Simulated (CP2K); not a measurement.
# CH5AlGeS2 (SMILES [SH][GeH2][Al]1[CH2][S]1): GFN2-xTB

Aim: the vertical ionisation energy of CH5AlGeS2 at GFN2-xTB, from 2 runs. 

The calculation is run with CP2K 2026.2.

1 further run of the same task is left out (it didn't finish).

## (1) The molecule

CH5AlGeS2 has 10 atoms, charge 0, and is taken as a singlet. SMILES: `[SH][GeH2][Al]1[CH2][S]1`. The shape comes from a force field and isn't a relaxed structure. This is one conformer, not always the lowest.

Bond lengths: S1–Ge2 2.160 Å, Ge2–Al3 2.429 Å, Al3–C4 1.953 Å, Al3–S5 2.322 Å, C4–S5 1.805 Å, S1–H6 1.452 Å, Ge2–H7 1.554 Å, Ge2–H8 1.543 Å, C4–H9 1.176 Å, C4–H10 1.074 Å. Some angles: S1–Ge2–Al3 109.1°, Ge2–Al3–C4 144.7°, Ge2–Al3–S5 150.2°, C4–Al3–S5 49.0°, Al3–C4–S5 76.2°, Al3–S5–C4 54.8°, S1–Ge2–H7 110.0°, S1–Ge2–H8 110.9°, Al3–Ge2–H7 109.0°, Al3–Ge2–H8 108.4°.

## (2) Energy and forces at GFN2-xTB

File qs.inp:

```
&GLOBAL
   PROJECT qs
   RUN_TYPE ENERGY_FORCE
   PRINT_LEVEL MEDIUM
&END GLOBAL

&FORCE_EVAL
   METHOD Quickstep
   &DFT
      &QS
         METHOD XTB
         EPS_DEFAULT 1.0E-10
         &XTB
            GFN_TYPE TBLITE
            &TBLITE
               METHOD GFN2
            &END TBLITE
            CHECK_ATOMIC_CHARGES F
         &END XTB
      &END QS
      &POISSON
         PERIODIC NONE
         POISSON_SOLVER ANALYTIC
      &END POISSON
      &SCF
         SCF_GUESS ATOMIC
         EPS_SCF 1.0E-06
         MAX_SCF 150
         ADDED_MOS 4
         &DIAGONALIZATION
            ALGORITHM STANDARD
         &END DIAGONALIZATION
         &MIXING
            METHOD DIRECT_P_MIXING
            ALPHA 0.4
         &END MIXING
      &END SCF
      &PRINT
         &MOMENTS
            PERIODIC F
            REFERENCE COM
            MAX_MOMENT 1
         &END MOMENTS
         &MO ON
            ENERGIES T
            OCCUPATION_NUMBERS T
            NDIGITS 6
            &EACH
               QS_SCF 0
            &END EACH
            ADD_LAST NUMERIC
         &END MO
         &HIRSHFELD OFF
         &END HIRSHFELD
      &END PRINT
   &END DFT
   &SUBSYS
      &CELL
         ABC 12.4 13.6 11.5
         PERIODIC NONE
      &END CELL
      &COORD
         SCALED T
         S    0.33217339   0.41265074   0.46922174
         Ge   0.49655242   0.38352574   0.52091739
         Al   0.60682661   0.52633456   0.47683043
         C    0.61957661   0.66870221   0.49466522
         S    0.66353629   0.64670221   0.34730000
         H    0.32315726   0.49960662   0.54176087
         H    0.54105242   0.29337868   0.45313478
         H    0.50360887   0.36339338   0.65270000
         H    0.53445565   0.70662132   0.50005652
         H    0.67684274   0.69726838   0.55605652
      &END COORD
   &END SUBSYS
   &PRINT
      &FORCES ON
      &END FORCES
   &END PRINT
&END FORCE_EVAL
```

Command:

```sh
$ OMP_NUM_THREADS=1 cp2k.psmp -i qs.inp -o qs.out
```

The program printed:

```text
CP2K| version string:                                       CP2K version 2026.2
[...]
 GLOBAL| Method name                                                        CP2K
[...]
 GLOBAL| Run type                                                   ENERGY_FORCE
[...]
                             - Atoms:                                         10
[...]
                             - Spherical basis functions:                     45
[...]
 Number of electrons:                                                         28
[...]
  *** SCF run converged in    28 steps ***
[...]
  Fermi energy:                                                -0.31497969284474
[...]
 TB_DIPOLE| Moment [Debye]         -1.24244738      -3.30539747       3.63069692
 TB_DIPOLE| Derivative [a.u.]       0.00000000       0.00000000       0.00000000
[...]
 ENERGY| Total FORCE_EVAL ( QS ) energy [hartree]            -14.128340049534843
 FORCES| Atomic forces [hartree/bohr]
 FORCES|   Atom     x               y               z               |f|
 FORCES|      1 -1.89210096E-02  2.60960965E-02  1.47729149E-02   3.54577195E-02
 FORCES|      2  2.36439851E-02 -8.32625350E-04  1.16763533E-03   2.36874369E-02
 FORCES|      3  8.44129121E-03  2.93845272E-02 -2.85101037E-02   4.18034908E-02
 FORCES|      4 -5.30535208E-02 -5.11181583E-03  4.12498798E-02   6.73970275E-02
 FORCES|      5  3.68560582E-03 -2.91481976E-02 -1.02774520E-02   3.11259881E-02
 FORCES|      6  3.05188075E-03 -2.71811966E-02 -1.91227414E-02   3.33738021E-02
 FORCES|      7 -6.61509766E-03  9.92895184E-04  5.88598931E-03   8.91011942E-03
 FORCES|      8 -1.64617315E-03 -5.31196958E-03 -1.69840879E-03   5.81476562E-03
 FORCES|      9  3.64917075E-02 -5.01262915E-03 -1.83622298E-03   3.68801150E-02
 FORCES|     10  4.92133086E-03  1.61249153E-02 -1.63149047E-03   1.69379500E-02
 FORCES| Sum     5.72458747E-17 -4.16333634E-17 -1.40512602E-16
 FORCES| Total atomic force                                       1.57334733E-16
[...]
```

It took 0.95 s on 1 thread of Intel Xeon 6975P-C (Granite Rapids), shared host; peak memory 0.19 GiB.

## (3) The doublet cation

Edit qs.inp of step 2 so:

```diff
@@ -1,3 +1,3 @@
 &GLOBAL
-   PROJECT qs
+   PROJECT_NAME qs
    RUN_TYPE ENERGY_FORCE
@@ -5,6 +5,8 @@
 &END GLOBAL
-
 &FORCE_EVAL
-   METHOD Quickstep
+   METHOD QS
    &DFT
+      CHARGE 1
+      MULTIPLICITY 2
+      SPIN_POLARIZED T
       &QS
@@ -28,3 +30,3 @@
          MAX_SCF 150
-         ADDED_MOS 4
+         ADDED_MOS 8
          &DIAGONALIZATION
@@ -36,2 +38,6 @@
          &END MIXING
+         &SMEAR ON
+            METHOD FERMI_DIRAC
+            ELECTRONIC_TEMPERATURE [K] 300
+         &END SMEAR
       &END SCF
@@ -58,3 +64,3 @@
       &CELL
-         ABC 12.4 13.6 11.5
+         ABC [angstrom] 12.4 13.6 11.5
          PERIODIC NONE
```

Command:

```sh
$ OMP_NUM_THREADS=1 cp2k.psmp qs.inp > qs.out
```

The program printed:

```text
CP2K| version string:                                       CP2K version 2026.2
[...]
 GLOBAL| Method name                                                        CP2K
[...]
 GLOBAL| Run type                                                   ENERGY_FORCE
[...]
                             - Atoms:                                         10
[...]
                             - Spherical basis functions:                     45
[...]
 Number of electrons:                                                         14
[...]
  *** SCF run converged in    35 steps ***
[...]
  Fermi energy:                                                -0.53950008970347
[...]
 TB_DIPOLE| Moment [Debye]          1.99363462       2.48982685       2.12967001
 TB_DIPOLE| Derivative [a.u.]       0.00000000       0.00000000       0.00000000
[...]
 ENERGY| Total FORCE_EVAL ( QS ) energy [hartree]            -13.692441807252580
 FORCES| Atomic forces [hartree/bohr]
 FORCES|   Atom     x               y               z               |f|
 FORCES|      1 -1.39131980E-02  2.71726890E-02  1.23896018E-02   3.29459306E-02
 FORCES|      2  1.14148126E-02 -1.30459048E-02  4.10154640E-03   1.78133731E-02
 FORCES|      3 -4.89887016E-04 -7.44028222E-03 -1.29348174E-02   1.49300801E-02
 FORCES|      4 -3.77153838E-02  2.48367548E-02 -1.47508538E-03   4.51828556E-02
 FORCES|      5 -2.64113018E-04 -9.51827757E-03  9.38354208E-03   1.33685536E-02
 FORCES|      6  1.19255739E-03 -2.58404213E-02 -1.66547816E-02   3.07657491E-02
 FORCES|      7 -2.60240782E-03  5.76357307E-03  4.21188049E-03   7.59810755E-03
 FORCES|      8  2.38116972E-03  6.34788517E-04 -3.35271121E-03   4.16096121E-03
 FORCES|      9  3.27315718E-02 -1.12577885E-02  1.81709240E-04   3.46139655E-02
 FORCES|     10  7.26487813E-03  8.69486895E-03  4.14911553E-03   1.20662488E-02
 FORCES| Sum     2.94902991E-17  1.56125113E-17 -3.17454396E-16
 FORCES| Total atomic force                                       3.19203261E-16
[...]
```

Run time: 1 s. Hardware: 1 thread of Intel Xeon 6975P-C (Granite Rapids), shared host; peak memory 0.19 GiB.

## (4) Outcome

Level: GFN2-xTB.

| quantity | value |
| --- | --- |
| singlet CH5AlGeS2: total energy | -14.12834 Eh |
| singlet CH5AlGeS2: dipole moment (from atomic charges alone) | 5.06 D |
| singlet CH5AlGeS2: HOMO energy | -9.10 eV |
| singlet CH5AlGeS2: LUMO energy | -8.04 eV |
| singlet CH5AlGeS2: HOMO–LUMO gap | 1.05 eV |
| singlet CH5AlGeS2: largest force on an atom | 3.466 eV/Å |
| doublet cation: total energy | -13.69244 Eh |
| doublet cation: HOMO energy (highest over α and β) | -14.76 eV |
| doublet cation: LUMO energy (lowest over α and β) | -14.61 eV |
| doublet cation: largest force on an atom | 2.323 eV/Å |
| vertical ionisation energy (to the doublet cation) | 11.861 eV |

In words: Removing an electron at fixed nuclei costs 11.86 eV (274 kcal/mol). The largest force (singlet CH5AlGeS2) is 3.47 eV/Å: the shape isn't a stationary point for this species at this level. No empirical shift is applied, and without it xTB methods put this difference several eV too high. The dipole (singlet CH5AlGeS2) comes from point charges on the atoms alone, without atomic dipoles, so it is partial.
